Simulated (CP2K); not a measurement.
# CH7BNP (SMILES CB(N)P) at BLYP-D3(BJ)/DZVP-MOLOPT-SR-GTH (core potential)

What is the vertical singlet–triplet gap of CH7BNP at BLYP-D3(BJ)/DZVP-MOLOPT-SR-GTH (core potential)? 

The results are computed with CP2K 2026.2.

1 further run of the same task is left out (set aside as unsound or not needed).

## Step 1: The molecule

CH7BNP has 11 atoms, charge 0, and is taken as a singlet. SMILES: `CB(N)P`. The shape is that of a PBE0-D4/def2-TZVP optimisation. This is one conformer, not always the lowest.

Bond lengths: C1–B2 1.573 Å, B2–N3 1.394 Å, B2–P4 1.937 Å, C1–H5 1.094 Å, C1–H6 1.094 Å, C1–H7 1.095 Å, N3–H8 1.005 Å, N3–H9 1.007 Å, P4–H10 1.420 Å, P4–H11 1.417 Å. Some angles: C1–B2–N3 120.8°, C1–B2–P4 119.5°, N3–B2–P4 119.5°, B2–C1–H5 111.6°, B2–C1–H6 113.3°, B2–C1–H7 110.2°, B2–N3–H8 124.1°, B2–N3–H9 122.3°, B2–P4–H10 98.9°, B2–P4–H11 97.1°.

## Step 2: A single-point energy at BLYP-D3(BJ)/DZVP-MOLOPT-SR-GTH (core potential)

The input, mol.inp:

```
&global
    project_name mol
    run_type ENERGY
    print_level MEDIUM
&end global

&force_eval
    method Quickstep
    &dft
        basis_set_file_name BASIS_MOLOPT
        potential_file_name GTH_POTENTIALS
        ! Quickstep
        &qs
            method GPW
            eps_default 1.0E-10
        &end qs
        &mgrid
            cutoff 400
            rel_cutoff 50
            ngrids 4
        &end mgrid
        ! no periodic images
        &poisson
            periodic NONE
            poisson_solver MULTIPOLE
        &end poisson
        &scf
            scf_guess ATOMIC
            eps_scf 1.0E-06
            max_scf 150
            added_mos 5
            &diagonalization
                algorithm STANDARD
            &end diagonalization
            &mixing
                method PULAY_MIXING
                alpha 0.3
                nbuffer 8
            &end mixing
        &end scf
        &xc
            &xc_functional BLYP
            &end xc_functional
            &vdw_potential
                potential_type PAIR_POTENTIAL
                &pair_potential
                    type DFTD3(BJ)
                    parameter_file_name dftd3.dat
                    reference_functional BLYP
                    r_cutoff 15
                &end pair_potential
            &end vdw_potential
        &end xc
        &print
            &moments
                periodic F
                reference COM
                max_moment 1
            &end moments
            &mo ON
                energies T
                occupation_numbers T
                ndigits 6
                &each
                    qs_scf 0
                &end each
                add_last NUMERIC
            &end mo
            &hirshfeld OFF
            &end hirshfeld
        &end print
    &end dft
    &subsys
        &cell
            abc 10.9 10.2 11.4
            periodic NONE
        &end cell
        &coord
            C     -1.093200     0.922600    -0.128000
            B      0.002900    -0.179800     0.111900
            N      0.427100    -0.495900     1.401400
            P      0.670900    -1.204900    -1.389100
            H     -1.903500     0.553200    -0.763700
            H     -1.537000     1.299300     0.798300
            H     -0.659600     1.776600    -0.659200
            H      1.134100    -1.179200     1.611000
            H      0.043300    -0.049800     2.218400
            H      2.007200    -1.393300    -0.948800
            H      0.973300    -0.105700    -2.231400
        &end coord
        &topology
            &center_coordinates
            &end center_coordinates
        &end topology
        &kind C
            basis_set DZVP-MOLOPT-SR-GTH-q4
            potential GTH-BLYP-q4
        &end kind
        &kind B
            basis_set DZVP-MOLOPT-SR-GTH-q3
            potential GTH-BLYP-q3
        &end kind
        &kind N
            basis_set DZVP-MOLOPT-SR-GTH-q5
            potential GTH-BLYP-q5
        &end kind
        &kind P
            basis_set DZVP-MOLOPT-SR-GTH-q5
            potential GTH-BLYP-q5
        &end kind
        &kind H
            basis_set DZVP-MOLOPT-SR-GTH-q1
            potential GTH-BLYP-q1
        &end kind
    &end subsys
&end force_eval
```

Launch:

```
$ OMP_NUM_THREADS=1 cp2k.psmp mol.inp > mol.out
```

What it wrote:

```text
CP2K| version string:                                       CP2K version 2026.2
[...]
 GLOBAL| Method name                                                        CP2K
[...]
 GLOBAL| Run type                                                         ENERGY
[...]
 DFT| Spin restricted Kohn-Sham (RKS) calculation                            RKS
 DFT| Multiplicity                                                             1
[...]
 DFT| Charge                                                                   0
[...]
 FUNCTIONAL| BECKE88:
 FUNCTIONAL| LYP:
[...]
 QS| Method:                                                                 GPW
[...]
 QS| Density cutoff [a.u.]:                                                200.0
[...]
 QS| Relative density cutoff [a.u.]:                                        25.0
[...]
                             - Atoms:                                         11
[...]
                             - Spherical basis functions:                     87
[...]
 Number of electrons:                                                         24
[...]
     1 NoMix/Diag. 0.30E+00    1.4     1.15529952       -28.1340213517 -2.81E+01
[...]
    17 Pulay/Diag. 0.30E+00    1.7     0.00000094       -29.1556674209 -1.71E-06
  *** SCF run converged in    17 steps ***
[...]
  Overlap energy of the core charge distribution:               0.00000261584229
  Self energy of the core charge distribution:                -70.54341833773829
  Core Hamiltonian energy:                                     20.82766913317228
  Hartree energy:                                              30.04346085705471
  Exchange-correlation energy:                                 -9.46615927397213
  Dispersion energy:                                           -0.01722241526650
  Total energy:                                               -29.15566742090763
[...]
                     Mulliken Population Analysis
 #  Atom  Element  Kind  Atomic population                           Net charge
       1     C        1          4.326634                             -0.326634
       2     B        2          2.853239                              0.146761
       3     N        3          5.065457                             -0.065457
       4     P        4          5.201709                             -0.201709
       5     H        5          0.940375                              0.059625
       6     H        5          0.948528                              0.051472
       7     H        5          0.938530                              0.061470
       8     H        5          0.905365                              0.094635
       9     H        5          0.904134                              0.095866
      10     H        5          0.960536                              0.039464
      11     H        5          0.955492                              0.044508
 # Total charge                             24.000000                  0.000000
[...]
 ENERGY| Total FORCE_EVAL ( QS ) energy [hartree]            -29.155667420907633
[...]
```

Wall time 30 s (1 thread of Arm Neoverse V1, shared host); peak memory 1.7 GiB.

## Step 3: The triplet at the same level

The input, job.inp:

```
&GLOBAL
  PROJECT job
  RUN_TYPE ENERGY
  PRINT_LEVEL MEDIUM
&END GLOBAL

&FORCE_EVAL
  METHOD QS
  &DFT
    BASIS_SET_FILE_NAME BASIS_MOLOPT
    POTENTIAL_FILE_NAME GTH_POTENTIALS
    CHARGE 0
    MULTIPLICITY 3
    UNRESTRICTED_KOHN_SHAM T
    # Quickstep
    &QS
      METHOD GPW
      EPS_DEFAULT 1.0E-10
    &END QS
    &MGRID
      CUTOFF 400
      REL_CUTOFF 50
      NGRIDS 4
    &END MGRID
    &POISSON
      PERIODIC NONE
      POISSON_SOLVER MULTIPOLE
    &END POISSON
    &SCF
      SCF_GUESS ATOMIC
      EPS_SCF 1.0E-05
      MAX_SCF 40
      &OT ON
        MINIMIZER DIIS
        PRECONDITIONER FULL_ALL
      &END OT
      &OUTER_SCF
        EPS_SCF 1.0E-05
        MAX_SCF 2
      &END OUTER_SCF
    &END SCF
    &XC
      &XC_FUNCTIONAL BLYP
      &END XC_FUNCTIONAL
      &VDW_POTENTIAL
        POTENTIAL_TYPE PAIR_POTENTIAL
        &PAIR_POTENTIAL
          TYPE DFTD3(BJ)
          PARAMETER_FILE_NAME dftd3.dat
          REFERENCE_FUNCTIONAL BLYP
          R_CUTOFF 15
        &END PAIR_POTENTIAL
      &END VDW_POTENTIAL
    &END XC
    # extra output
    &PRINT
      &MOMENTS
        PERIODIC F
        REFERENCE COM
        MAX_MOMENT 1
      &END MOMENTS
      &MO_CUBES
        NLUMO 2
        NHOMO -1
        WRITE_CUBE F
      &END MO_CUBES
      &HIRSHFELD OFF
      &END HIRSHFELD
    &END PRINT
  &END DFT
  &SUBSYS
    &CELL
      ABC [angstrom] 10.9 10.2 11.4
      PERIODIC NONE
    &END CELL
    &COORD
      C     -1.093200     0.922600    -0.128000
      B      0.002900    -0.179800     0.111900
      N      0.427100    -0.495900     1.401400
      P      0.670900    -1.204900    -1.389100
      H     -1.903500     0.553200    -0.763700
      H     -1.537000     1.299300     0.798300
      H     -0.659600     1.776600    -0.659200
      H      1.134100    -1.179200     1.611000
      H      0.043300    -0.049800     2.218400
      H      2.007200    -1.393300    -0.948800
      H      0.973300    -0.105700    -2.231400
    &END COORD
    &TOPOLOGY
      &CENTER_COORDINATES
      &END CENTER_COORDINATES
    &END TOPOLOGY
    &KIND C
      BASIS_SET DZVP-MOLOPT-SR-GTH-q4
      POTENTIAL GTH-BLYP-q4
    &END KIND
    &KIND B
      BASIS_SET DZVP-MOLOPT-SR-GTH-q3
      POTENTIAL GTH-BLYP-q3
    &END KIND
    &KIND N
      BASIS_SET DZVP-MOLOPT-SR-GTH-q5
      POTENTIAL GTH-BLYP-q5
    &END KIND
    &KIND P
      BASIS_SET DZVP-MOLOPT-SR-GTH-q5
      POTENTIAL GTH-BLYP-q5
    &END KIND
    &KIND H
      BASIS_SET DZVP-MOLOPT-SR-GTH-q1
      POTENTIAL GTH-BLYP-q1
    &END KIND
  &END SUBSYS
&END FORCE_EVAL
```

Launch:

```
$ OMP_NUM_THREADS=1 cp2k.psmp -i job.inp -o job.out
```

What it wrote, cut to the lines that bear on the results:

```text
CP2K| version string:                                       CP2K version 2026.2
[...]
 GLOBAL| Method name                                                        CP2K
[...]
 GLOBAL| Run type                                                         ENERGY
[...]
 DFT| Spin unrestricted (spin-polarized) Kohn-Sham calculation               UKS
 DFT| Multiplicity                                                             3
[...]
 DFT| Charge                                                                   0
[...]
 FUNCTIONAL| BECKE88:
 FUNCTIONAL| LYP:
[...]
 QS| Method:                                                                 GPW
[...]
 QS| Density cutoff [a.u.]:                                                200.0
[...]
 QS| Relative density cutoff [a.u.]:                                        25.0
[...]
                             - Atoms:                                         11
[...]
                             - Spherical basis functions:                     87
[...]
 Number of electrons:                                                         13
[...]
     1 OT DIIS     0.15E+00    2.7     0.08488431       -26.7765523625 -2.68E+01
[...]
    11 OT DIIS     0.15E+00    3.1     0.00000784       -28.9660955594 -1.12E-07
  *** SCF run converged in    11 steps ***
[...]
  Overlap energy of the core charge distribution:               0.00000261584229
  Self energy of the core charge distribution:                -70.54341833773829
  Core Hamiltonian energy:                                     21.00891669152199
  Hartree energy:                                              30.06147930503599
  Exchange-correlation energy:                                 -9.47585341880759
  Dispersion energy:                                           -0.01722241526650
  Total energy:                                               -28.96609555941211
[...]
                     Mulliken Population Analysis
 #  Atom  Element  Kind  Atomic population (alpha,beta) Net charge  Spin moment
       1     C        1         2.177700     2.156032    -0.333732     0.021668
       2     B        2         1.893040     1.122284    -0.015324     0.770756
       3     N        3         2.656674     2.400624    -0.057299     0.256050
[...]
 HOMO - LUMO gap [eV] :    0.524521
 ENERGY| Total FORCE_EVAL ( QS ) energy [hartree]            -28.966095559412107
[...]
```

Run time: 4.6 min. Hardware: 1 thread of Arm Neoverse V1, shared host; peak memory 1.3 GiB.

## Step 4: Outcome

Level: BLYP-D3(BJ)/DZVP-MOLOPT-SR-GTH (core potential).

```
                                        quantity          value
                           singlet: total energy   -29.15567 Eh
                          singlet: dipole moment         2.21 D
                            singlet: HOMO energy       -5.52 eV
                            singlet: LUMO energy       -0.12 eV
                          singlet: HOMO–LUMO gap        5.39 eV
                      singlet: dispersion energy  -45.22 kJ/mol
                           triplet: total energy   -28.96610 Eh
                          triplet: dipole moment         1.59 D
     triplet: HOMO energy (highest over α and β)       -0.62 eV
                      triplet: dispersion energy  -45.22 kJ/mol
                                   triplet: ⟨S²⟩          2.005
vertical energy of the triplet above the singlet       5.159 eV
```

In words: At this shape the triplet lies 5.16 eV (119 kcal/mol) above the singlet.
